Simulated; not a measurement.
# CH4BFSe (SMILES CB(F)[SeH]) at B3LYP/6-31G(d) (Cartesian functions)

What is the vertical singlet–triplet gap of CH4BFSe at B3LYP/6-31G* (Cartesian functions)? 

The calculation is run with an electronic-structure code.

96 further runs of the same task are left out: 96 set aside as unsound or not needed. Runs told in other sessions of the task aren't counted.

### Step 1. The system as given

CH4BFSe: 8 atoms, total charge 0, spin state singlet. As SMILES, `CB(F)[SeH]`. The shape is that of a PBE0-D4/def2-TZVP optimisation. This is one conformer, not always the lowest.

Bond lengths: C1–B2 1.557 Å, B2–F3 1.330 Å, B2–Se4 1.950 Å, C1–H5 1.096 Å, C1–H6 1.089 Å, C1–H7 1.095 Å, Se4–H8 1.466 Å. Angles: C1–B2–F3 119.3°, C1–B2–Se4 126.3°, F3–B2–Se4 114.5°, B2–C1–H5 109.2°, B2–C1–H6 114.6°, B2–C1–H7 109.4°, B2–Se4–H8 94.6°, H5–C1–H6 108.5°, H5–C1–H7 106.2°, H6–C1–H7 108.6°.

### Step 2. The energy at B3LYP/6-31G(d) (Cartesian functions)

Contents of molecule.yaml:

```yaml
basis:
  gaussian:
    orbitals: "6-31G*"
crystal:
  periodic: [false, false, false]
  atoms:
    - {symbol: C, position_ang: [0.031600, 0.924800, -0.033200]}
    - {symbol: B, position_ang: [0.433300, -0.535500, -0.395600]}
    - {symbol: F, position_ang: [1.392300, -0.742200, -1.294100]}
    - {symbol: Se, position_ang: [-0.342700, -2.163400, 0.345700]}
    - {symbol: H, position_ang: [-0.308800, 1.440600, -0.937900]}
    - {symbol: H, position_ang: [-0.746600, 1.005800, 0.724100]}
    - {symbol: H, position_ang: [0.915800, 1.469900, 0.314200]}
    - {symbol: H, position_ang: [-1.283000, -1.457200, 1.221200]}
hamiltonian:
  xc: {name: B3LYP}
accuracy: high
output:
  orbitals: {seedname: orbitals}
```

Launch:

```console
$ dft run molecule.yaml --threads 1 --pin off --max-ram 2610MiB --events-out events.jsonl --progress --plain --runs-dir runs
```

Output:

```text
Warning: RAYON_NUM_THREADS=1 ignored (pool sized by the plan → 1); use --threads N
Functional definition: B3LYP
  name "B3LYP"
  parameter a0 = 0.2
  parameter ax = 0.72
  parameter ac = 0.81
  exchange = (1 - a0 - ax)*slater_x + ax*b88_x + a0*exact_x
  correlation = (1 - ac)*vwn_rpa_c + ac*lyp_c
1825 factors; integrals over basis functions are off by at most 4.7e-9 eV
mean field evaluation 1: about -69836.2368 eV, gradient 4.5e1 eV
mean field evaluation 2: about -69834.6447 eV, gradient 5.2e1 eV
mean field evaluation 4: about -69840.4495 eV, gradient 2.1e0 eV
mean field evaluation 8: about -69840.5517 eV, gradient 3.0e-1 eV
mean field evaluation 16: about -69840.5519 eV, gradient 3.3e-5 eV
mean field -69840.55193920 eV, -2566.5929441394 hartree, gradient 6.5e-8 eV, S^2 0.000000; 0 other end points of the search recorded, 0 dependent functions left out
reference -69840.55197229 eV, -2566.5929453554 hartree; 29, 29 occupied and 59, 59 virtual orbitals, 1825 factors
Total energy: -69840.55197229 eV, -2566.5929453554 hartree
```

It took 8.1 s on 1 thread of Arm Neoverse V2, shared host; peak memory 0.29 GiB.

### Step 3. The triplet at the same level

Contents of job.yaml:

```yaml
basis:
  gaussian: {orbitals: "6-31G*"}
crystal:
  periodic: [false, false, false]
  atoms:
    - {symbol: C, position_ang: [0.031600, 0.924800, -0.033200]}
    - {symbol: B, position_ang: [0.433300, -0.535500, -0.395600]}
    - {symbol: F, position_ang: [1.392300, -0.742200, -1.294100]}
    - {symbol: Se, position_ang: [-0.342700, -2.163400, 0.345700]}
    - {symbol: H, position_ang: [-0.308800, 1.440600, -0.937900]}
    - {symbol: H, position_ang: [-0.746600, 1.005800, 0.724100]}
    - {symbol: H, position_ang: [0.915800, 1.469900, 0.314200]}
    - {symbol: H, position_ang: [-1.283000, -1.457200, 1.221200]}
magnetization: {spin_polarized: true, initial_magnetization: 2}
hamiltonian: {xc: {name: B3LYP}}
accuracy: high
output: {orbitals: {seedname: orbitals}}
```

Launch:

```console
$ dft run job.yaml --threads 1 --pin off --max-ram 2610MiB --events-out events.jsonl --progress --plain --runs-dir runs
```

Output (excerpt; [...] marks lines left out):

```text
Warning: RAYON_NUM_THREADS=1 ignored (pool sized by the plan → 1); use --threads N
[... 7 set-up lines as earlier in the session ...]
1825 factors; integrals over basis functions are off by at most 4.7e-9 eV
mean field evaluation 1: about -69828.3746 eV, gradient 3.7e1 eV
mean field evaluation 2: about -69802.0833 eV, gradient 7.1e1 eV
mean field evaluation 4: about -69834.5203 eV, gradient 5.6e0 eV
mean field evaluation 8: about -69834.8294 eV, gradient 3.2e-1 eV
mean field evaluation 16: about -69834.9715 eV, gradient 2.5e-3 eV
mean field evaluation 32: about -69834.8756 eV, gradient 1.3e0 eV
mean field -69834.97152402 eV, -2566.3878676638 hartree, gradient 2.1e-8 eV, S^2 2.003790; 5 other end points of the search recorded, 0 dependent functions left out
reference -69834.97155851 eV, -2566.3878689314 hartree; 30, 28 occupied and 58, 60 virtual orbitals, 1825 factors
Total energy: -69834.97155851 eV, -2566.3878689314 hartree
```

Wall time 30 s (1 thread of Arm Neoverse V2, shared host); peak memory 0.44 GiB.

### Step 4. Outcome

At B3LYP/6-31G* (Cartesian functions):

```
                                        quantity           value
                           singlet: total energy  -2566.59295 Eh
                            singlet: HOMO energy        -7.05 eV
                            singlet: LUMO energy        -0.17 eV
                          singlet: HOMO–LUMO gap         6.88 eV
                           triplet: total energy  -2566.38787 Eh
     triplet: HOMO energy (highest over α and β)        -1.86 eV
                                   triplet: ⟨S²⟩           2.004
vertical energy of the triplet above the singlet        5.580 eV
```

**Reading.** At this shape the triplet lies 5.58 eV (129 kcal/mol) above the singlet.
